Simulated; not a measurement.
# Ba started on an F site and F started on a Ba site in perovskite LiBaF3, 40 atoms, charge 0, part 2 of 3

unnamed code, PAW. Earlier steps stand in the parts before.

### 3 Single point with HSE06

in.yaml reads:

```yaml
crystal:
  lattice:
    - [7.917162, 0.000000, 0.000000]
    - [0.000000, 7.917162, 0.000000]
    - [0.000000, 0.000000, 7.917162]
  atoms:
    - { symbol: F, position: [0.994929, 0.249716, 0.184003] }
    - { symbol: F, position: [0.328273, 0.248522, 0.011474] }
    - { symbol: F, position: [0.261330, 0.743488, 0.968124] }
    - { symbol: F, position: [0.256410, 0.736610, 0.460172] }
    - { symbol: F, position: [0.676987, 0.240790, 0.009575] }
    - { symbol: F, position: [0.803622, 0.242017, 0.479972] }
    - { symbol: F, position: [0.754167, 0.746719, 0.971518] }
    - { symbol: F, position: [0.755678, 0.753443, 0.461842] }
    - { symbol: F, position: [0.206532, 0.256093, 0.452851] }
    - { symbol: F, position: [0.923273, 0.237951, 0.846534] }
    - { symbol: F, position: [0.003578, 0.746741, 0.221709] }
    - { symbol: F, position: [0.007646, 0.768642, 0.698440] }
    - { symbol: F, position: [0.507895, 0.256448, 0.290162] }
    - { symbol: F, position: [0.505674, 0.268582, 0.691586] }
    - { symbol: F, position: [0.510427, 0.746239, 0.219046] }
    - { symbol: F, position: [0.518641, 0.714013, 0.725163] }
    - { symbol: F, position: [0.268895, 0.995569, 0.233030] }
    - { symbol: F, position: [0.320538, 0.949031, 0.694731] }
    - { symbol: F, position: [0.250618, 0.502566, 0.214485] }
    - { symbol: F, position: [0.231765, 0.507482, 0.720474] }
    - { symbol: F, position: [0.761336, 0.999092, 0.211632] }
    - { symbol: F, position: [0.725383, 0.998138, 0.716951] }
    - { symbol: F, position: [0.754618, 0.504148, 0.225492] }
    - { symbol: F, position: [0.777544, 0.500820, 0.714325] }
    - { symbol: Ba, position: [0.005969, 0.983493, 0.430576] }
    - { symbol: Ba, position: [0.999280, 0.542427, 0.974094] }
    - { symbol: Ba, position: [0.998888, 0.514748, 0.458092] }
    - { symbol: Ba, position: [0.509261, 0.971309, 0.973159] }
    - { symbol: Ba, position: [0.522327, 0.990210, 0.459372] }
    - { symbol: Ba, position: [0.510474, 0.506357, 0.975430] }
    - { symbol: Ba, position: [0.501695, 0.513031, 0.473099] }
    - { symbol: Ba, position: [0.194147, 0.203064, 0.753019] }
    - { symbol: Li, position: [0.254518, 0.248426, 0.225620] }
    - { symbol: Li, position: [0.875047, 0.119176, 0.033672] }
    - { symbol: Li, position: [0.257126, 0.751596, 0.212910] }
    - { symbol: Li, position: [0.247712, 0.738968, 0.718959] }
    - { symbol: Li, position: [0.740698, 0.265775, 0.242429] }
    - { symbol: Li, position: [0.736568, 0.244626, 0.715618] }
    - { symbol: Li, position: [0.756328, 0.751100, 0.213432] }
    - { symbol: Li, position: [0.764388, 0.759203, 0.720460] }
  symmetry: { detect: false }
kpoints:
  mp_grid: { grid: [1, 1, 1], shift: [0.25, 0.25, 0.25] }
hamiltonian:
  xc: hse06
scf:
  occupations: { method: fermi_dirac, width: 0.01 }
output:
  forces: true
  eigenvalues: true
  populations: true
  eigenstates: { kpoints: [[0.25, 0.25, 0.25]], e_range: [-6.0, 6.0], localisation: true }
```

Launch:

```
$ dft run in.yaml --threads 8 --pin off --max-ram 13300MiB --runs-dir r --events-out ev --progress --plain
```

What it wrote:

```text
Pseudopotentials: kind: paw
Functional definition: HSE06
  parameter a = 0.25
  parameter omega = 0.11/bohr
  exchange = pbe_x - a*pbe_x_sr(omega) + a*exact_x_sr(omega)
  correlation = pbe_c
Crystal: 40 atoms, lattice volume = 496.259 Å³
Basis set: ecut = 420 eV, 9771 PW (Γ), exchange–correlation on 108×108×108 points (8 copies of the dense FFT grid, shifted against one another)
Bands: 176, of which v1, the nominal top of the filled ones, is band 136 counted from 1 (135 counted from 0)
Symmetry: 1 space group operations
k-points: 1
Non-local potential: F, projectors of the file, l = 0: 2, l = 1: 2, l = 2: 1
Non-local potential: Ba, projectors of the file, l = 0: 3, l = 1: 2, l = 2: 2, l = 3: 2
Non-local potential: Li, projectors of the file, l = 0: 3, l = 1: 2, l = 2: 1
PAW form: soft (Blöchl's): semilocal exchange-correlation on the pseudo side does not see the compensation charge
PAW frozen core: F, regenerated for the run's functional, and the local potential with it (the file was generated under x = pbe(κ = 0.804, μ = 0.2195149727645171), c = pbe(β = 0.06672455060314922))
PAW frozen core: Ba, regenerated for the run's functional, and the local potential with it (the file was generated under x = pbe(κ = 0.804, μ = 0.2195149727645171), c = pbe(β = 0.06672455060314922))
PAW one-centre angular grid: F, 110 points (default); XC on 64 Gauss nodes
PAW one-centre angular grid: Ba, 194 points (default); XC on 64 Gauss nodes
PAW one-centre angular grid: Li, 110 points (default); XC on 96 Gauss nodes
Initial density: superposition of atomic densities (neutral atoms: chi_scale 0, normalization atom), corrected by the library's trained network
Initial wavefunctions: pseudopotential atomic-orbital guess
Functional: x = pbe(κ = 0.804, μ = 0.2195149727645171), c = pbe(β = 0.06672455060314922), warm-up for x = pbe(κ = 0.804, μ = 0.2195149727645171) + 0.25 (exact − pbe) at short range (hse, ω = 0.20786987370883472 Å⁻¹), c = pbe(β = 0.06672455060314922); HSE06 as pw.x's `hse` composes it (authors' and Libxc's form: `xc: wpbeh`)
SCF iter   1: F=—  HF=-68701.604799 eV  |F-HF|=—  |Δ(HF+E_count)|=         —  Δρ=1.72e-3  dr2=1.15e-2  ethr=1.77e-3  ⟨swp⟩=18.0  Hψ=1062  notcnv=0
preconditioner: auto → none  [insulator: Δε(μ)=7.071 eV  Ē_g=17.172 eV  σ=0.010 eV  W_gap=1.00  n_scr=122 (ndim 8)  ℏωp=26.7 eV  f_vac=0.030  D(μ)=0.00/eV (n_scr^D=0)]
SCF iter   2: F=-68701.608809 eV  HF=-68701.608732 eV  |F-HF|=7.64e-5  |Δ(HF+E_count)|=   3.93e-3  Δρ=1.01e-3  dr2=2.39e-3  ethr=4.22e-6  ⟨swp⟩=11.0  Hψ=698  notcnv=0  defer=1
SCF 1 stopped early in 2 iterations: F = -68701.608809 eV  dr2 = 2.39e-3
Initial density: handed on by an earlier stage of this run
Initial wavefunctions: those handed on with the density
Functional: x = pbe(κ = 0.804, μ = 0.2195149727645171) + 0.25 (exact − pbe) at short range (hse, ω = 0.20786987370883472 Å⁻¹), c = pbe(β = 0.06672455060314922); HSE06 as pw.x's `hse` composes it (authors' and Libxc's form: `xc: wpbeh`)
Exchange kernel: α = 0.2500, screened, ω = 0.2079 Å⁻¹, Wigner–Seitz truncation, v(0) = 771.9244 eV·Å³, q-mesh 1×1×1, nearest image of the exchange supercell L = 7.92 Å, pair-density grid 40×40×40, without the augmentation charges, whose exchange is taken in its separable form (sized by the pseudopotential files, 54×54×54 at the most)
Frozen-core exchange: fock
SCF iter   1: F=—  HF=-68738.422559 eV  |F-HF|=—  |Δ(HF+E_count)|=         —  Δρ=8.85e-3  dr2=4.92e-1  ethr=8.79e-6  ⟨swp⟩=14.0  Hψ=950  notcnv=0
preconditioner: auto → none  [insulator: Δε(μ)=9.311 eV  Ē_g=19.896 eV  σ=0.010 eV  W_gap=1.00  n_scr=122 (ndim 8)  ℏωp=26.7 eV  f_vac=0.030  D(μ)=0.00/eV (n_scr^D=0)]
SCF iter   2: F=—  HF=-68738.275850 eV  |F-HF|=—  |Δ(HF+E_count)|=   1.47e-1  Δρ=6.19e-3  dr2=6.01e-2  ethr=8.79e-6  ⟨swp⟩=6.0  Hψ=697  notcnv=0
SCF iter   3: F=—  HF=-68738.335257 eV  |F-HF|=—  |Δ(HF+E_count)|=   5.94e-2  Δρ=2.32e-3  dr2=1.60e-2  ethr=8.79e-6  ⟨swp⟩=6.0  Hψ=642  notcnv=0
SCF iter   4: F=—  HF=-68738.330164 eV  |F-HF|=—  |Δ(HF+E_count)|=   5.09e-3  Δρ=9.31e-4  dr2=2.67e-3  ethr=5.71e-6  ⟨swp⟩=4.0  Hψ=394  notcnv=0
iter 5 solved again at ethr=5.51e-8 eV; its pass at ethr=8.02e-7 eV (dr2=1.50e-4 eV) is discarded
SCF iter   5: F=—  HF=-68738.329628 eV  |F-HF|=—  |Δ(HF+E_count)|=   5.37e-4  Δρ=2.19e-4  dr2=4.85e-4  ethr=5.51e-8  ⟨swp⟩=3.0  Hψ=780  notcnv=0
SCF iter   6: F=—  HF=-68738.332732 eV  |F-HF|=—  |Δ(HF+E_count)|=   3.10e-3  Δρ=5.14e-4  dr2=8.32e-4  ethr=5.36e-8  ⟨swp⟩=6.0  Hψ=639  notcnv=0
SCF iter   7: F=-68738.332449 eV  HF=-68738.332459 eV  |F-HF|=9.99e-6  |Δ(HF+E_count)|=   2.73e-4  Δρ=5.15e-5  dr2=1.89e-5  ethr=5.36e-8  ⟨swp⟩=4.0  Hψ=481  notcnv=0
SCF 2 stopped early in 7 iterations: F = -68738.332449 eV  dr2 = 1.89e-5
  Residual-converged pass: ⟨swp⟩=4.0  Hψ=560  notcnv=0  max |occ|·‖R‖ = 3.6e-6 eV (tolerance 6.7e-6 eV)  dr2=1.90e-5  dr2_onsite=6.01e-7  max |Δocc| = 0.0e0
[... from here the SCF cycle lines were not kept, up to the last twenty ...]
hybrid outer 1: dexx = +8.311e-2 eV, tail = 2.83e-4 eV
SCF iter   1: F=—  HF=-68738.332289 eV  |F-HF|=—  |Δ(HF+E_count)|=         —  Δρ=8.06e-5  dr2=2.08e-5  ethr=5.20e-7  ⟨swp⟩=11.0  Hψ=475  notcnv=0
preconditioner: auto → none  [insulator: Δε(μ)=9.061 eV  Ē_g=19.741 eV  σ=0.010 eV  W_gap=1.00  n_scr=122 (ndim 8)  ℏωp=26.7 eV  f_vac=0.033  D(μ)=0.00/eV (n_scr^D=0)]
SCF iter   2: F=—  HF=-68738.332290 eV  |F-HF|=—  |Δ(HF+E_count)|=   6.80e-7  Δρ=2.83e-5  dr2=2.08e-6  ethr=6.84e-9  ⟨swp⟩=4.0  Hψ=486  notcnv=0
SCF iter   3: F=—  HF=-68738.332292 eV  |F-HF|=—  |Δ(HF+E_count)|=   2.33e-6  Δρ=1.26e-5  dr2=4.57e-7  ethr=6.44e-10  ⟨swp⟩=8.0  Hψ=517  notcnv=0
SCF iter   4: F=—  HF=-68738.332292 eV  |F-HF|=—  |Δ(HF+E_count)|=   3.30e-8  Δρ=8.49e-6  dr2=2.44e-7  ethr=1.55e-10  ⟨swp⟩=4.0  Hψ=458  notcnv=0
SCF iter   5: F=—  HF=-68738.332292 eV  |F-HF|=—  |Δ(HF+E_count)|=   6.59e-8  Δρ=2.80e-6  dr2=3.07e-8  ethr=7.72e-11  ⟨swp⟩=3.0  Hψ=372  notcnv=0
SCF iter   6: F=-68738.332292 eV  HF=-68738.332292 eV  |F-HF|=1.96e-8  |Δ(HF+E_count)|=   5.04e-8  Δρ=2.67e-6  dr2=2.09e-8  ethr=8.91e-12  ⟨swp⟩=7.0  Hψ=497  notcnv=0  defer=4
SCF 3 converged in 6 iterations: F = -68738.332292 eV  dr2 = 2.09e-8
  Residual-converged pass: ⟨swp⟩=3.0  Hψ=415  notcnv=0  max |occ|·‖R‖ = 1.3e-6 eV (tolerance 2.0e-6 eV)  dr2=2.10e-8  dr2_onsite=1.59e-9  max |Δocc| = 0.0e0
hybrid outer 2: dexx = +2.822e-6 eV, tail = 8.72e-8 eV, Δε = 1.67e-3 eV (about 3.90e-5 eV left of the loop's levels), ΔF = 5.08e-3 eV/Å (tail 4.01e-4)
NSCF: frozen V_eff on 1 k-points
hybrid SCF converged: 2 outer / 13 inner (+2 warm-up), last move |dexx| = 2.82e-6 eV, tail = 8.72e-8 eV
Stability not checked: this state was not tested for a lower state beside it, because the functional holds exact exchange (a hybrid, or Hartree-Fock), whose exchange loop this test does not read (fock_operator; see scf.lower_state_search)
Free energy (F): -68738.332293 eV
Harris-Foulkes:  -68738.332293 eV  (|F-HF|=1.96e-8)
Internal energy: -68738.332293 eV  (E = F + TS)
E sigma→0 (E₀):  -68738.332293 eV
Fermi energy:    8.432364 eV
--- Per-component energies (eV) ---
  E_band       = -1696.018849
  E_kinetic    = 6609.961962
  E_local      = -15946.921564  (includes V_loc(G=0)·N_el)
  E_nonlocal   = 1922.502767
  E_hartree    = 6010.586499
  E_xc         = -2719.622762
  E_vxc        = -2956.138083  (∫ρ·V_xc dr)
  E_exx        = -891.517130  (= α·E_x^exact, valence–valence)
  E_paw        = -46617.227665  (= ΣΔE_a)
  E_vpaw       = -1563.631893  (= ΣTr[D̂ρ^β])
  E_aug_tail   = 0.049606  (compensation charges beyond the density's cutoff)
  E_ewald      = -17104.233434
  E_core_change = -1.910567  (= ΣΔE_core)
  E_smearing   = -0.000000  (= −TS)
  E_closure    = -0.000006  (closes the sum)
  Σ components = -68738.332293   (vs F -68738.332293, Δ=0.00e0)
--- Forces (eV/Å), atoms counted from 1 ---
  atom   1  F     -0.01620696    -0.05200087    -0.04572114
  atom   2  F     -0.07630347    -0.00532625     0.08218766
  atom   3  F     -0.02522223     0.03263891     0.01057738
  atom   4  F     -0.00832049     0.01233145    -0.02295155
  atom   5  F      0.09449374    -0.01441698     0.05664934
  atom   6  F     -0.03544033     0.01160294     0.01353818
  atom   7  F      0.01842954     0.02758559     0.00821892
  atom   8  F      0.00790816    -0.00597556    -0.00734502
  atom   9  F      0.02894585    -0.00608993    -0.06673229
  atom  10  F     -0.06370175    -0.07534822    -0.00663694
  atom  11  F     -0.00516981     0.01318009    -0.03070825
  atom  12  F     -0.00349433     0.02536980     0.05067434
  atom  13  F      0.03854184     0.00576554    -0.04059218
  atom  14  F      0.08639970    -0.02798228     0.02266978
  atom  15  F      0.00722946    -0.00479356     0.00520915
  atom  16  F      0.03361255     0.02769028    -0.01016796
  atom  17  F     -0.02096176    -0.01312072    -0.04270341
  atom  18  F     -0.07225795    -0.07388252     0.00949320
  atom  19  F      0.00039699     0.00477668     0.00338130
  atom  20  F      0.01158190     0.08703505    -0.00467050
  atom  21  F      0.03664974     0.00285213    -0.05945898
  atom  22  F      0.07592599    -0.00503320     0.00386109
  atom  23  F     -0.00119022    -0.02030672    -0.00236738
  atom  24  F     -0.01964100    -0.00735629     0.00067044
  atom  25  Ba     0.00523776     0.00795432     0.01676773
  atom  26  Ba     0.00364237     0.00999790     0.01096077
  atom  27  Ba     0.00024478    -0.00696141    -0.00791729
  atom  28  Ba    -0.00555411     0.02042352     0.00526915
  atom  29  Ba    -0.01672173     0.00366896    -0.00221072
  atom  30  Ba     0.00940234    -0.00772650     0.00533352
  atom  31  Ba     0.01064062    -0.00593873    -0.00622786
  atom  32  Ba    -0.05134126    -0.08752907     0.06052755
  atom  33  Li     0.01859938    -0.00407467    -0.01919325
  atom  34  Li    -0.03502329     0.07018480     0.02612137
  atom  35  Li    -0.00749547     0.00804710    -0.00281970
  atom  36  Li     0.00285878     0.02989688     0.00222761
  atom  37  Li    -0.03727561     0.00941253    -0.02235277
  atom  38  Li     0.00793305    -0.01058518     0.00933126
  atom  39  Li     0.00550110     0.00884220    -0.01420817
  atom  40  Li    -0.00358276     0.01533717     0.01144392
  max |Σ_I F_I| component: 7.29e-4 eV/Å
--- Band table (eV) ---
  k-point 0: bands = ["-40.0025", "-39.5394", "-39.4663", "-39.2570", "-39.1326", "-39.1118", "-39.0617", "-38.9858", "-20.9739", "-20.7545", "-20.5241", "-20.4534", "-20.4281", "-20.3136", "-20.2389", "-20.1488", "-18.5477", "-18.4022", "-18.3172", "-18.2766", "-18.1421", "-18.0710", "-18.0418", "-17.9560", "-17.9332", "-17.8492", "-17.7771", "-17.7385", "-17.6232", "-17.5499", "-17.5282", "-17.4691", "-17.3973", "-17.3792", "-17.3201", "-17.3038", "-17.2699", "-17.2349", "-17.1937", "-17.1101", "-5.5620", "-5.4808", "-5.1990", "-5.1341", "-5.0764", "-4.9703", "-4.9436", "-4.8580", "-4.8112", "-4.7766", "-4.7530", "-4.6803", "-4.6222", "-4.5638", "-4.5228", "-4.5002", "-4.4235", "-4.3785", "-4.3553", "-4.2893", "-4.2600", "-4.2175", "-4.1800", "-4.1032", "0.6269", "0.7780", "0.8312", "0.8803", "0.9136", "0.9629", "1.0506", "1.0814", "1.2122", "1.2703", "1.3152", "1.3465", "1.4088", "1.4939", "1.5129", "1.5368", "1.5928", "1.6386", "1.6933", "1.7189", "1.8107", "1.8626", "1.9049", "1.9433", "2.0035", "2.0271", "2.0838", "2.1192", "2.1619", "2.1922", "2.2123", "2.2542", "2.2943", "2.3482", "2.3931", "2.4139", "2.4440", "2.4834", "2.5002", "2.5404", "2.5632", "2.6073", "2.6502", "2.6871", "2.7286", "2.7802", "2.8123", "2.8439", "2.8579", "2.8909", "2.9227", "2.9546", "2.9867", "2.9971", "3.0519", "3.0769", "3.1040", "3.1504", "3.2047", "3.2256", "3.2564", "3.2763", "3.2941", "3.3273", "3.3686", "3.3851", "3.4247", "3.5056", "3.5454", "3.5886", "3.6466", "3.9024", "12.9623", "13.2376", "13.2910", "13.7151", "13.7758", "13.8443", "14.2961", "14.3980", "14.5290", "14.5594", "14.6885", "14.8049", "14.8851", "14.9496", "14.9957", "15.0944", "15.2944", "15.3603", "15.5443", "15.7334", "15.7989", "15.9018", "15.9786", "16.0605", "16.1315", "16.1824", "16.3025", "16.3434", "16.3902", "16.6102", "16.6547", "16.8103", "16.8705", "16.9950", "17.0430", "17.0845", "17.2884", "17.3930", "17.5140", "17.5867"]
--- Löwdin populations: 40 sites ---
  site symbol       q [e]
     0      F      7.7750
     1      F      7.7857
     2      F      7.7813
     3      F      7.7795
     4      F      7.7806
     5      F      7.7775
     6      F      7.7776
     7      F      7.7779
     8      F      7.7858
     9      F      7.7817
    10      F      7.7767
    11      F      7.7811
    12      F      7.7792
    13      F      7.7860
    14      F      7.7786
    15      F      7.7809
    16      F      7.7801
    17      F      7.7848
    18      F      7.7792
    19      F      7.7838
    20      F      7.7707
    21      F      7.7784
    22      F      7.7777
    23      F      7.7786
    24     Ba      8.1180
    25     Ba      8.1182
    26     Ba      8.1399
    27     Ba      8.1213
    28     Ba      8.1345
    29     Ba      8.1360
    30     Ba      8.1344
    31     Ba      8.1273
    32     Li      2.2768
    33     Li      2.2159
    34     Li      2.2832
    35     Li      2.2823
    36     Li      2.2718
    37     Li      2.2711
    38     Li      2.2854
    39     Li      2.2798
  spilling = 0.007668 (of n_electrons = 272.000000)
```

Run time: 52 s. Hardware: 8 threads of Intel Xeon Platinum 8259CL at 2.50GHz, shared host; peak memory 2 GiB.

Top filled level 3.902 eV, lowest empty level 12.962 eV: 9.06 eV apart at the single k point (¼, ¼, ¼).

The states next to the gap (eigenstates.tsv), from the top filled level:

```csv
level (eV),spin,filling,atoms sharing it,main element,its share,largest atom
-0.40,both,2.00,14.5,F,0.93,F19 (0.12)
-0.36,both,2.00,12.9,F,0.93,F22 (0.19)
-0.31,both,2.00,9.1,F,0.94,F22 (0.26)
-0.26,both,2.00,7.9,F,0.95,F16 (0.25)
0.00,both,2.00,6.6,F,0.91,F5 (0.27)
9.06,both,0.00,12.0,Ba,0.52,Ba32 (0.21)
9.34,both,0.00,12.8,Ba,0.55,Ba25 (0.19)
9.39,both,0.00,17.4,F,0.51,Li34 (0.13)
```


(Part 2 of 3 ends here.)
